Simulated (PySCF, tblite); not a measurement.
# C₈H₈O₃: geometry, infrared bands and NMR shifts

Wanted: the infrared bands and NMR shifts of C₈H₈O₃ (`Cc1cccc(OC=O)c1O`), by calculation.

Programs: tblite 0.8.0 and PySCF 2.14.0, with density-fitted response routines of our own. Each step states its level of theory. These are calculated values for one molecule in the gas phase, unless marked as measured. Atoms are numbered from 0 throughout.

### 1 Starting geometry

19 atoms, charge 0, multiplicity 1; geometry from: force field or distance geometry start.

Bonds of the start (Å): C0–C1 1.52, C1–C2 1.39, C2–C3 1.41, C3–C4 1.40, C4–C5 1.40, C5–O6 1.41, O6–C7 1.38, C7–O8 1.22, C5–C9 1.40, C9–O10 1.37, C9–C1 1.40, C0–H11 1.10, C0–H12 1.09, C0–H13 1.09, C2–H14 1.09, C3–H15 1.08, C4–H16 1.09, C7–H17 1.11, O10–H18 0.98.

### 2 Optimising the geometry with GFN2-xTB

The job: settings as JSON, then the geometry in Å.

```
{"job": {"kind": "relax", "xc": "GFN2-xTB", "basis": "xTB"}, "charge": 0, "multiplicity": 1}
C      2.582500    -0.324600     0.452800
C      1.237700     0.286600     0.097600
C      1.121500     1.669200    -0.019800
C     -0.118100     2.252000    -0.362400
C     -1.231000     1.429900    -0.553600
C     -1.122400     0.045600    -0.419600
O     -2.289500    -0.666600    -0.747300
C     -2.686800    -1.762300     0.000500
O     -2.107800    -2.275500     0.946700
C      0.110300    -0.529700    -0.080400
O      0.281500    -1.880000     0.048100
H      2.505200    -0.866800     1.404400
H      3.342100     0.447600     0.571700
H      2.900500    -1.008800    -0.338600
H      1.970400     2.329000     0.128900
H     -0.205600     3.324000    -0.449200
H     -2.178300     1.881400    -0.839200
H     -3.644600    -2.135700    -0.426100
H     -0.477400    -2.206100     0.578300
```

Launch:

```console
> OMP_NUM_THREADS=1 python probes_run.py task.json out
```

This one command runs all jobs of the session in turn.

Log:

```text
step      E/eV     max force
  0    -908.76510    2.813
  1    -908.92217    1.192
  2    -908.94603    1.111
  3    -908.96350    0.426
  4    -908.97446    0.326
  5    -908.98382    0.317
  6    -908.99033    0.224
  7    -908.99767    0.186
  8    -909.00361    0.252
  9    -909.00700    0.138
 10    -909.00890    0.117
 11    -909.01071    0.132
 12    -909.01257    0.163
 13    -909.01401    0.103
 14    -909.01503    0.083
 15    -909.01600    0.093
 16    -909.01709    0.136
 17    -909.01817    0.121
 18    -909.01910    0.078
 19    -909.01992    0.081
 20    -909.02074    0.093
 21    -909.02148    0.088
 22    -909.02217    0.082
 23    -909.02291    0.091
 24    -909.02383    0.113
 25    -909.02490    0.122
 26    -909.02597    0.100
 27    -909.02698    0.085
 28    -909.02820    0.093
 29    -909.02987    0.089
 30    -909.03159    0.104
 31    -909.03264    0.104
 32    -909.03283    0.254
 33    -909.03393    0.089
 34    -909.03447    0.077
 35    -909.03520    0.139
 36    -909.03562    0.085
 37    -909.03594    0.039
 38    -909.03616    0.026
 39    -909.03637    0.025
 40    -909.03654    0.028
 41    -909.03668    0.029
 42    -909.03678    0.039
 43    -909.03688    0.034
 44    -909.03698    0.025
 45    -909.03712    0.020
 46    -909.03718    0.018
 47    -909.03733    0.023
 48    -909.03744    0.021
 49    -909.03752    0.019
 50    -909.03758    0.019
 51    -909.03765    0.017
 52    -909.03771    0.017
 53    -909.03777    0.018
 54    -909.03781    0.015
 55    -909.03784    0.012
 56    -909.03787    0.010
 57    -909.03790    0.009
```

Relaxation path: (not every step is listed)

| step | energy from step 0 (eV) | largest force (eV/Å) |
| --- | --- | --- |
| 0 | 0.0000 | 2.8133 |
| 1 | -0.1571 | 1.1920 |
| 2 | -0.1809 | 1.1106 |
| 3 | -0.1984 | 0.4263 |
| 4 | -0.2094 | 0.3255 |
| 5 | -0.2187 | 0.3170 |
| 6 | -0.2252 | 0.2240 |
| 7 | -0.2326 | 0.1864 |
| 8 | -0.2385 | 0.2519 |
| 12 | -0.2475 | 0.1634 |
| 16 | -0.2520 | 0.1359 |
| 20 | -0.2556 | 0.0933 |
| 24 | -0.2587 | 0.1132 |
| 28 | -0.2631 | 0.0927 |
| 32 | -0.2677 | 0.2545 |
| 36 | -0.2705 | 0.0851 |
| 40 | -0.2714 | 0.0283 |
| 44 | -0.2719 | 0.0254 |
| 48 | -0.2723 | 0.0211 |
| 52 | -0.2726 | 0.0169 |
| 53 | -0.2727 | 0.0177 |
| 54 | -0.2727 | 0.0148 |
| 55 | -0.2727 | 0.0122 |
| 56 | -0.2728 | 0.0103 |
| 57 | -0.2728 | 0.0093 |

Distances of close pairs at the start and the end, largest changes first:

| bond | before (Å) | after (Å) | change (Å) |
| --- | --- | --- | --- |
| O6–C7 | 1.385 | 1.303 | -0.082 |
| C2–C3 | 1.412 | 1.387 | -0.025 |
| C0–C1 | 1.519 | 1.496 | -0.023 |
| C9–O10 | 1.367 | 1.345 | -0.023 |
| C3–C4 | 1.397 | 1.376 | -0.021 |
| C7–O8 | 1.222 | 1.206 | -0.016 |
| C1–C2 | 1.392 | 1.379 | -0.013 |
| C7–H17 | 1.113 | 1.103 | -0.011 |

The final coordinates are the input of the step that follows.

### 3 Harmonic vibrations with GFN2-xTB

The job: settings as JSON, then the geometry in Å.

```
{"job": {"kind": "ir", "xc": "GFN2-xTB", "basis": "xTB"}, "charge": 0, "multiplicity": 1}
C      2.573239    -0.283041     0.484134
C      1.256190     0.335972     0.137747
C      1.126292     1.690125    -0.090420
C     -0.101899     2.243109    -0.421467
C     -1.202676     1.424335    -0.523215
C     -1.096319     0.053295    -0.292427
O     -2.330031    -0.605673    -0.488906
C     -2.722363    -1.768153    -0.049977
O     -2.117823    -2.590471     0.592185
C      0.137005    -0.516216     0.039313
O      0.372969    -1.823493     0.247775
H      2.482085    -0.867923     1.397477
H      3.336515     0.478199     0.616110
H      2.880617    -0.966945    -0.305509
H      1.997842     2.322190    -0.009992
H     -0.195397     3.302213    -0.599957
H     -2.173351     1.813748    -0.786359
H     -3.768200    -1.917901    -0.365143
H     -0.464499    -2.314120     0.411166
```

Log:

```text
mode    cm-1     km/mol
  1      32.6      0.61
  2      94.4      0.15
  3     110.9      2.99
  4     201.0      0.42
  5     220.6      5.37
  6     259.0      5.57
  7     283.8      5.75
  8     341.6      1.02
  9     367.4      8.88
 10     427.8      3.49
 11     471.6      0.64
 12     515.6      0.62
 13     532.5      6.01
 14     548.9      7.93
 15     667.4      3.08
 16     669.2      2.62
 17     734.0    187.35
 18     772.1     35.61
 19     802.4     25.82
 20     825.1     10.23
 21     893.2      0.95
 22     912.3      0.56
 23     921.9     11.34
 24     926.7     14.75
 25    1015.8      6.89
 26    1033.2      8.59
 27    1114.8     31.93
 28    1153.6     64.12
 29    1173.1     21.19
 30    1214.1     84.78
 31    1222.5    106.56
 32    1249.8    180.99
 33    1287.8      5.11
 34    1351.9     83.46
 35    1368.5      9.42
 36    1402.2      9.28
 37    1439.8     11.34
 38    1461.0      5.81
 39    1468.6     46.53
 40    1481.3     43.50
 41    1571.5      3.52
 42    1601.0     15.40
 43    1739.6    645.36
 44    2844.0     93.34
 45    3013.9     14.66
 46    3032.4     12.32
 47    3053.3     26.90
 48    3088.7     22.82
 49    3101.7     14.73
 50    3112.3     33.05
 51    3128.3    463.74
```

Which atoms move in the most intense modes:

```
cm⁻¹  km/mol                                 atoms
 734   187.3                              H18 89 %
1214    84.8             O6 28 %, C7 18 %, C9 12 %
1222   106.6  C1 19 %, O6 17 %, H15 15 %, H18 15 %
1250   181.0           H18 25 %, C5 19 %, H16 18 %
1352    83.5    C1 21 %, C9 18 %, C3 13 %, C4 12 %
1740   645.4                      C7 61 %, O8 35 %
2844    93.3                              H17 93 %
3128   463.7                              H18 93 %
```

### 4 Chemical shifts: PBE0/pcSseg-1

Settings changed since step 3:

```diff
@@ -1,2 +1,2 @@
-{"job": {"kind": "ir", "xc": "GFN2-xTB", "basis": "xTB"}, "charge": 0, "multiplicity": 1}
+{"job": {"kind": "nmr", "xc": "PBE0", "basis": "pcSseg-1"}, "charge": 0, "multiplicity": 1}
 C      2.573239    -0.283041     0.484134
```

Method: GIAO PBE0/pcSseg-1 NMR shielding, non-relativistic, gas phase.

Log:

```text
coarse grid: 16912 points
cycle   1  E = -534.3967129327  dE =  2.273e+00  |g| = 1.004e+00  |ddm| = 4.370e+00
cycle   2  E = -534.0299942565  dE =  3.667e-01  |g| = 1.714e+00  |ddm| = 2.098e+00
cycle   3  E = -534.5697241233  dE = -5.397e-01  |g| = 3.155e-01  |ddm| = 1.472e+00
cycle   4  E = -534.5881368844  dE = -1.841e-02  |g| = 9.719e-02  |ddm| = 2.799e-01
cycle   5  E = -534.5896273696  dE = -1.490e-03  |g| = 2.745e-02  |ddm| = 7.079e-02
cycle   6  E = -534.5897910204  dE = -1.637e-04  |g| = 7.270e-03  |ddm| = 3.440e-02
cycle   7  E = -534.5898022443  dE = -1.122e-05  |g| = 2.481e-03  |ddm| = 9.134e-03
cycle   8  E = -534.5898035948  dE = -1.350e-06  |g| = 6.504e-04  |ddm| = 2.439e-03
final grid: 166264 points
cycle   9  E = -534.6844049343  dE = -3.393e-05  |g| = 1.458e-02  |ddm| = 4.907e-02
cycle  10  E = -534.6843562226  dE =  4.871e-05  |g| = 2.184e-02  |ddm| = 2.785e-02
cycle  11  E = -534.6844448765  dE = -8.865e-05  |g| = 2.052e-03  |ddm| = 1.764e-02
cycle  12  E = -534.6844456831  dE = -8.066e-07  |g| = 5.687e-04  |ddm| = 1.901e-03
cycle  13  E = -534.6844457341  dE = -5.095e-08  |g| = 2.074e-04  |ddm| = 5.012e-04
cycle  14  E = -534.6844457424  dE = -8.255e-09  |g| = 5.315e-05  |ddm| = 1.831e-04
cycle  15  E = -534.6844457429  dE = -4.993e-10  |g| = 2.265e-05  |ddm| = 6.406e-05
converged SCF energy = -534.6844457429

GIAO shielding tensors (ppm)
atom      isotropic    diamagn.    paramagn.     s11        s22        s33       span
  0 C      165.843     243.029     -77.185    155.008    158.968    183.555     28.547
  1 C       50.242     264.000    -213.758    -31.436     18.240    163.922    195.358
  2 C       51.889     251.891    -200.002    -52.206     49.443    158.431    210.638
  3 C       63.587     255.689    -192.103    -38.506     53.482    175.784    214.290
  4 C       60.717     254.043    -193.327    -28.091     50.654    159.586    187.677
  5 C       40.688     261.588    -220.900    -18.729     42.833     97.960    116.689
  6 O       81.555     399.512    -317.957    -65.755    131.939    178.482    244.237
  7 C       22.583     243.305    -220.722    -75.789     64.169     79.367    155.156
  8 O      -75.506     405.739    -481.245   -314.252   -170.169    257.903    572.155
  9 C       36.553     250.289    -213.737    -24.881     10.333    124.206    149.086
 10 O      189.354     391.940    -202.587    132.282    177.173    258.607    126.324
 11 H       28.958      28.639       0.318     23.820     28.495     34.558     10.738
 12 H       29.646      28.986       0.660     24.327     28.918     35.692     11.365
 13 H       29.129      28.115       1.014     24.418     27.736     35.233     10.815
 14 H       24.270      32.464      -8.194     20.586     24.144     28.081      7.495
 15 H       24.701      30.622      -5.921     21.160     26.148     26.796      5.637
 16 H       24.431      31.560      -7.129     20.568     24.744     27.981      7.413
 17 H       23.570      24.276      -0.706     18.491     24.132     28.087      9.597
 18 H       22.002      33.556     -11.554      8.622     19.328     38.055     29.433
```

Wall time 2 min (1 thread of Intel Xeon at 2.70GHz, shared host); peak memory 1 GiB.

The references, computed at this level on geometries of the same kind, shield at (ppm): 1H TMS 31.72, 13C TMS 186.9, 17O H2O 336.1. Their shielding less the atom's gives the shift. The references are single molecules in the gas phase, so shifts against H2O, NH3 or PH3 are not on the usual liquid scales. Atoms listed in one row are averaged.

```csv
atoms,environment,σ (ppm),δ (ppm),δ scaled to CDCl3
C7,ester carbonyl carbon,22.6,164.3,158.5
C9,aromatic carbon bearing oxygen,36.6,150.4,144.8
C5,aromatic carbon bearing oxygen,40.7,146.2,140.8
C1,substituted aromatic carbon,50.2,136.7,131.5
C2,aromatic CH,51.9,135.0,129.9
C4,aromatic CH,60.7,126.2,121.3
C3,aromatic CH,63.6,123.3,118.5
C0,methyl carbon on an aromatic ring,165.8,21.1,18.7
H18,hydrogen on a phenol-type oxygen,22.00,9.72,–
H17,hydrogen on an ester carbonyl carbon,23.57,8.15,7.79
H14,hydrogen on an aromatic CH,24.27,7.45,7.13
H16,hydrogen on an aromatic CH,24.43,7.29,6.97
H15,hydrogen on an aromatic CH,24.70,7.02,6.72
"H11, H12, H13",hydrogen on a methyl carbon on an aromatic ring,29.24,2.47,2.44
O8,ester carbonyl oxygen,-75.5,411.6,–
O6,ester alkoxy oxygen,81.6,254.5,–
O10,phenol-type oxygen,189.4,146.7,–
```

The scaled column applies a straight-line fit of computed shieldings to shifts measured in CDCl3 (root-mean-square error 0.16 ppm for H, 1.9 ppm for C).

The run also stored atomic charges by several schemes (e):

```
atoms  Mulliken    IAO  Hirshfeld  ESP fit
   C0     -0.10  -0.42      -0.12    -0.52
   C1     -0.42  -0.01       0.00     0.30
   C2      0.01  -0.15      -0.05    -0.41
   C3     -0.06  -0.17      -0.06    -0.09
   C4     -0.09  -0.16      -0.07    -0.41
   C5      0.17   0.10       0.04     0.37
   O6     -0.45  -0.28      -0.07    -0.43
   C7      0.45   0.41       0.19     0.67
   O8     -0.45  -0.44      -0.21    -0.57
   C9      0.33   0.18       0.07     0.06
  O10     -0.40  -0.49      -0.18    -0.55
```

Mayer bond orders: C0–C1 1.09, C1–C2 1.49, C2–C3 1.40, C3–C4 1.47, C4–C5 1.41, C5–O6 0.78, O6–C7 1.18, C7–O8 1.83, C5–C9 1.31, C9–O10 1.17, C9–C1 1.26.

Ring of atoms C1, C2, C3, C4, C5, C9: NICS(0) -10.5, NICS(1) -10.9, NICS(1)zz -25.4 ppm.

Orbitals, density, ELF and potential are computed afterwards from the orbital file.

Frontier orbitals at PBE0/pcSseg-1, with the share of their density that lies nearest to each atom:

| orbital | energy (eV) | lies on |
| --- | --- | --- |
| HOMO | -6.57 | O10 19 %; C3, C9 about 19 % each; C1 13 % |
| LUMO | -0.91 | C7 31 %; O8 18 %; C2, C5 about 8 % each |

ELF in a plane through or near 16 of the atoms.

Ten even steps from '0' (0.00) to '9' (1.00):
```
0000000000000000000000000000
0000000000000000000000000000
0000000000010000000000000000
0000000001998100210000000000
0000000002999407995000000000
0000000000797549994000000000
0000004872447833960000000000
0000009999495624504730000000
0000007998732056458820360000
0000000023883262184627996000
0000038844468527314449997000
0000089994975465003754441000
0000069965330556727775000000
0000002346621867946887200000
0000000012301674411454000000
0000000000000120000000000000
0000000000000000000000000000
0000000000000000000000000000
0000000000000000000000000000
0000000000000000000000000000
```
The map spans 13.7 Å across and 11.5 Å up, centred on the molecule. Atoms in the plane (x, y in Å): C0 (-2.2, -1.4), C1 (-1.3, -0.2), C2 (-1.7, 1.1), C3 (-0.8, 2.1), C4 (0.5, 1.9), C5 (1.0, 0.6), O6 (2.4, 0.5), C7 (3.2, -0.5), C9 (0.1, -0.5), O10 (0.4, -1.8), H12 (-3.3, -1.0), H14 (-2.8, 1.3), H15 (-1.2, 3.1), H16 (1.3, 2.7), H17 (4.2, -0.1), H18 (1.4, -2.0).

On the surface of density 0.002 e/bohr³ the electrostatic potential runs from -1.18 V near O10 to 1.43 V near H17.

### 5 What came out

```
                                 quantity                                                      value
strongest single infrared mode (GFN2-xTB)                                      1740 cm⁻¹, 645 km/mol
             zero-point energy (GFN2-xTB)                                              89.0 kcal/mol
   13C shifts against TMS (PBE0/pcSseg-1)  164.3, 150.4, 146.2, 136.7, 135.0, 126.2, 123.3, 21.1 ppm
    1H shifts against TMS (PBE0/pcSseg-1)                     9.72, 8.15, 7.45, 7.29, 7.02, 2.47 ppm
   17O shifts against H2O (PBE0/pcSseg-1)                                    411.6, 254.5, 146.7 ppm
    surface potential, least and greatest                                         -1.18 V and 1.43 V
```

What this shows: Relaxing lowered the energy by 0.273 eV in 57 steps; the bonded pair that moved most is O6–C7, from 1.385 to 1.303 Å. No mode is imaginary among the 51: a minimum at this level. The strongest single mode, at 1740 cm⁻¹, moves mainly C7 and O8. GFN2-xTB is a fitted tight-binding method: band positions and strengths are rough. Its intensities can rank the bands wrongly. C7 (ester carbonyl carbon) lies farthest downfield among carbon, at 164.3 ppm; it is a carbonyl in resonance with an O or N lone pair, the region of acids, esters and amides. At PBE0/pcSseg-1: Shielding is most anisotropic at O8 (span 572 ppm, paramagnetic term -481 ppm). NICS(1)zz of -25 ppm above the planar ring from C1 marks a diatropic (aromatic) ring current. At PBE0/pcSseg-1, counted by nearest atom on the grid, the HOMO lies on O10 19 %; C3, C9 about 19 % each, the LUMO on C7 31 %; O8 18 %.
